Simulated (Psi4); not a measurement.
**CH4F2Si (SMILES C[SiH](F)F), step by step**

Aim: a geometry optimisation (singlet CH4F2Si, B3LYP/def2-SVPD), then the energy (doublet CH4F2Si+, UB3LYP/def2-SVPD), then a geometry optimisation (doublet CH4F2Si+, UB3LYP/def2-SVPD), then a single-point energy (doublet CH4F2Si−, UB3LYP/def2-SVPD), then a structure relaxation (doublet CH4F2Si−, UB3LYP/def2-SVPD) of CH4F2Si. 

The results are computed with Psi4 1.11.

### Step 1. The system as given

CH4F2Si has 8 atoms, charge 0, and is taken as a singlet. SMILES: `C[SiH](F)F`. The shape is that of a PBE0-D4/def2-TZVP optimisation. The run starts from this shape.

Bond lengths: C1–Si2 1.840 Å, Si2–F3 1.591 Å, Si2–F4 1.591 Å, C1–H5 1.092 Å, C1–H6 1.093 Å, C1–H7 1.093 Å, Si2–H8 1.477 Å. Some angles: C1–Si2–F3 109.8°, C1–Si2–F4 109.8°, F3–Si2–F4 106.8°, C1–Si2–H8 114.8°, F3–Si2–H8 107.6°, F4–Si2–H8 107.6°, Si2–C1–H5 110.7°, Si2–C1–H6 110.6°, Si2–C1–H7 110.6°, H5–C1–H6 108.3°.

### Step 2. A structure relaxation at B3LYP/def2-SVPD (density fitting) (run 1)

input.in reads:

```
memory 1600 mb

molecule molecule1 {
  C
  Si 1 r2
  F 2 r3 1 a3
  F 2 r4 3 a4 1 d4
  H 1 r5 2 a5 3 d5
  H 1 r6 5 a6 2 d6
  H 1 r7 5 a7 6 d7
  H 2 r8 3 a8 4 d8

  r2 = 1.839778
  r3 = 1.590624
  a3 = 109.83062
  r4 = 1.59065
  a4 = 106.78544
  d4 = 119.04075
  r5 = 1.092467
  a5 = 110.74067
  d5 = 58.64165
  r6 = 1.092684
  a6 = 108.34116
  d6 = 121.40468
  r7 = 1.092678
  a7 = 108.33495
  d7 = 117.19376
  r8 = 1.477063
  a8 = 107.60779
  d8 = 115.29635
  symmetry c1
}

set {
  basis def2-SVPD
}

energy_value = optimize("b3lyp")
print_variables()
```

Command:

```bash
$ psi4 -i input.in -o input.out -n 1
```

input.out:

```text
[...]
  Running in c1 symmetry.
[...]
  Nuclear repulsion =  183.047936551989665
[...]
  Multiplicity = 1
[...]
  Nalpha       = 21
  Nbeta        = 21
[...]
    Number of basis functions: 122
[...]
   @DF-RKS iter   1:  -529.30262594197666   -2.41844e-01   6.67970e-03 DIIS/ADIIS
[...]
   @DF-RKS iter   7:  -529.59128715404199   -2.50111e-12   5.64022e-09 DIIS
[...]
  @DF-RKS Final Energy:  -529.59128715404199
   => Energetics <=
    Nuclear Repulsion Energy =            179.6101556551957401
    One-Electron Energy =               -1090.4251618584498829
    Two-Electron Energy =                 420.6201947682025093
    DFT Exchange-Correlation Energy =     -39.3964757189903381
    Empirical Dispersion Energy =           0.0000000000000000
    VV10 Nonlocal Energy =                  0.0000000000000000
    Total Energy =                       -529.5912871540419928
[...]
 Multipole Moments:
 ------------------------------------------------------------------------------------
     Multipole            Electronic (a.u.)      Nuclear  (a.u.)        Total (a.u.)
 ------------------------------------------------------------------------------------
 L = 1.  Multiply by 2.5417464519 to convert [e a0] to [Debye]
 Dipole X            :         -2.4206585            2.9419978            0.5213393
 Dipole Y            :         -1.4996596            1.8226257            0.3229662
 Dipole Z            :          5.7736501           -6.5735715           -0.7999214
 Magnitude           :                                                    1.0079564
[...]
  -Total Gradient:
     Atom            X                  Y                   Z
    ------   -----------------  -----------------  -----------------
       1        0.000003064198     0.000001705504    -0.000024873051
       2       -0.000084541508    -0.000053230429     0.000161315291
       3        0.000045877156     0.000145578885    -0.000068003850
       4        0.000149817127    -0.000024731777    -0.000067932469
       5        0.000031247242     0.000020585491    -0.000110999571
       6        0.000031247178    -0.000006711824    -0.000045779775
       7        0.000009854373     0.000031232386    -0.000045575887
       8        0.000069840800     0.000044345360    -0.000114252653
[...]
```

On the terminal:

```text
Optimizer: Optimization complete!
```

Wall time 32 s (1 thread of Intel Xeon 6975P-C (Granite Rapids), shared host); peak memory 0.84 GiB.

Step by step:

```
step  energy from the first frame kept (eV)  largest force (eV/Å)
   0                                 0.0000                1.7179
   1                                -0.0650                0.6260
   2                                -0.0712                0.0886
   3                                -0.0713                0.0098
```

After the run. Bond lengths: C1–Si2 1.852 Å, Si2–F3 1.634 Å, Si2–F4 1.634 Å, C1–H5 1.100 Å, C1–H6 1.101 Å, C1–H7 1.101 Å, Si2–H8 1.478 Å. Some angles: C1–Si2–F3 109.8°, C1–Si2–F4 109.8°, F3–Si2–F4 106.2°, C1–Si2–H8 115.9°, F3–Si2–H8 107.3°, F4–Si2–H8 107.3°, Si2–C1–H5 111.0°, Si2–C1–H6 110.4°, Si2–C1–H7 110.4°, H5–C1–H6 108.4°.

### Step 3. The doublet cation: the energy at UB3LYP/def2-SVPD (density fitting) (run 2)

job.inp reads:

```
memory 1600 MB

molecule geom {
  1 2
  C     -0.402592     0.895751    -0.167329
  Si     0.318592    -0.772214     0.190343
  F      1.949351    -0.672949     0.237775
  F     -0.039957    -1.803963    -1.025559
  H     -0.023929     1.292973    -1.120557
  H     -0.142597     1.606250     0.631892
  H     -1.499725     0.834916    -0.228651
  H     -0.120194    -1.408307     1.450724
  symmetry c1
}

set {
  basis def2-SVPD
  reference uks
}

e, wfn = energy('b3lyp', return_wfn=True)
print_variables()
```

Command:

```bash
$ psi4 -i job.inp -o job.out -n 1
```

job.out:

```text
[...]
  Running in c1 symmetry.
[...]
  Nuclear repulsion =  179.610122448856856
[...]
  Multiplicity = 2
[...]
  Nalpha       = 21
  Nbeta        = 20
[...]
    Number of basis functions: 122
[...]
   @DF-UKS iter   1:  -528.88171532553179    8.86140e-02   6.07697e-03 ADIIS/DIIS
[...]
   @DF-UKS iter  11:  -529.15152974092337   -1.46174e-08   5.67850e-07 DIIS
[...]
   @S^2 Observed:                7.567990864E-01
[...]
    Orbital Energies [Eh]
    ---------------------
    Alpha Occupied:
       1A    -66.498386     2A    -24.946672     3A    -24.946644
       4A    -10.487410     5A     -5.648978     6A     -4.012987
       7A     -4.012110     8A     -4.010627     9A     -1.425024
      10A     -1.407460    11A     -1.001281    12A     -0.822944
      13A     -0.737535    14A     -0.737328    15A     -0.716231
      16A     -0.692907    17A     -0.684665    18A     -0.675793
      19A     -0.669031    20A     -0.657023    21A     -0.637727
    Alpha Virtual:
      22A     -0.217659    23A     -0.206952    24A     -0.183509
      25A     -0.163671    26A     -0.120861    27A     -0.111002
[...]
  @DF-UKS Final Energy:  -529.15152974092337
   => Energetics <=
    Nuclear Repulsion Energy =            179.6101224488568562
    One-Electron Energy =               -1079.5329003033093613
    Two-Electron Energy =                 409.8619203445132371
    DFT Exchange-Correlation Energy =     -39.0906722309840760
    Empirical Dispersion Energy =           0.0000000000000000
    VV10 Nonlocal Energy =                  0.0000000000000000
    Total Energy =                       -529.1515297409233654
[...]
 Multipole Moments:
 ------------------------------------------------------------------------------------
     Multipole            Electronic (a.u.)      Nuclear  (a.u.)        Total (a.u.)
 ------------------------------------------------------------------------------------
 L = 1.  Multiply by 2.5417464519 to convert [e a0] to [Debye]
 Dipole X            :          2.9348170           -4.3553026           -1.4204856
 Dipole Y            :         -4.3226846            5.7774664            1.4547818
 Dipole Z            :         -0.7513039            1.6856396            0.9343357
 Magnitude           :                                                    2.2376668
[...]
```

Wall time 12 s (1 thread of Intel Xeon 6975P-C (Granite Rapids), shared host); peak memory 0.8 GiB.

### Step 4. The doublet cation: a geometry optimisation at UB3LYP/def2-SVPD (density fitting) (run 3)

input.dat reads:

```
memory 1600 MB

molecule {
  1 2
  C     -0.76078862     1.69272407    -0.31620598
  Si     0.60205163    -1.45927297     0.35969614
  F      3.68373951    -1.27168931     0.44932963
  F     -0.07550779    -3.40899601    -1.93802563
  H     -0.04521926     2.44336486    -2.11754584
  H     -0.26946928     3.03537259     1.19410282
  H     -2.83406951     1.57776258    -0.43208777
  H     -0.22713374    -2.66131453     2.74147104
  units bohr
  symmetry c1
}

set reference uks
set geom_maxiter 50

result, w = optimize("b3lyp/def2-SVPD", return_wfn=True)
print_variables()
```

Command:

```bash
$ psi4 -i input.dat -o output.dat -n 1
```

output.dat:

```text
[...]
  Running in c1 symmetry.
[...]
  Nuclear repulsion =  179.610122565871791
[...]
  Multiplicity = 2
[...]
  Nalpha       = 21
  Nbeta        = 20
[...]
    Number of basis functions: 122
[...]
   @DF-UKS iter   1:  -528.88171534957837    8.86142e-02   6.07697e-03 ADIIS/DIIS
[...]
   @DF-UKS iter   7:  -529.17865058473910   -8.64020e-12   6.55273e-09 DIIS
[...]
   @S^2 Observed:                7.535140854E-01
[...]
  @DF-UKS Final Energy:  -529.17865058473910
   => Energetics <=
    Nuclear Repulsion Energy =            177.9324226291063553
    One-Electron Energy =               -1076.1204996011165349
    Two-Electron Energy =                 408.1046315343698438
    DFT Exchange-Correlation Energy =     -39.0952051470987101
    Empirical Dispersion Energy =           0.0000000000000000
    VV10 Nonlocal Energy =                  0.0000000000000000
    Total Energy =                       -529.1786505847391027
[...]
 Multipole Moments:
 ------------------------------------------------------------------------------------
     Multipole            Electronic (a.u.)      Nuclear  (a.u.)        Total (a.u.)
 ------------------------------------------------------------------------------------
 L = 1.  Multiply by 2.5417464519 to convert [e a0] to [Debye]
 Dipole X            :          3.1233869           -4.3583028           -1.2349159
 Dipole Y            :         -4.2335738            5.4662420            1.2326682
 Dipole Z            :         -1.1290333            1.9705595            0.8415262
 Magnitude           :                                                    1.9371770
[...]
  -Total Gradient:
     Atom            X                  Y                   Z
    ------   -----------------  -----------------  -----------------
       1       -0.000013442328    -0.000000658416     0.000021726176
       2        0.000029872528     0.000026550747    -0.000070693044
       3        0.000011699888     0.000072395882    -0.000066828517
       4       -0.000000342789     0.000065529456    -0.000074512823
       5       -0.000023075934     0.000055432382    -0.000013502866
       6       -0.000001593964     0.000018134538    -0.000005054780
       7       -0.000007991809     0.000014696965    -0.000009173236
       8        0.000048745924    -0.000013333322    -0.000064888412
[...]
```

Standard output:

```text
Optimizer: Optimization complete!
```

It took 2.2 min on 1 thread of Intel Xeon 6975P-C (Granite Rapids), shared host; peak memory 0.86 GiB.

The path in brief:

```
step  energy from the first frame kept (eV)  largest force (eV/Å)
   0                                 0.0000                4.1488
   1                                -0.4110                2.3697
   2                                -0.6559                1.2932
   3                                -0.7007                0.8050
   4                                -0.7256                0.2482
   5                                -0.7310                0.2410
   6                                -0.7357                0.0677
   7                                -0.7373                0.0416
   8                                -0.7378                0.0196
   9                                -0.7379                0.0154
  10                                -0.7380                0.0096
  11                                -0.7380                0.0051
```

After the run. Bond lengths: C1–Si2 2.148 Å, Si2–F3 1.586 Å, Si2–F4 1.586 Å, C1–H5 1.103 Å, C1–H6 1.098 Å, C1–H7 1.098 Å, Si2–H8 1.479 Å. Some angles: C1–Si2–F3 101.8°, C1–Si2–F4 101.8°, F3–Si2–F4 114.7°, C1–Si2–H8 100.4°, F3–Si2–H8 117.0°, F4–Si2–H8 117.0°, Si2–C1–H5 92.6°, Si2–C1–H6 101.1°, Si2–C1–H7 101.1°, H5–C1–H6 118.0°.

(Part 1 of 2 ends here.)
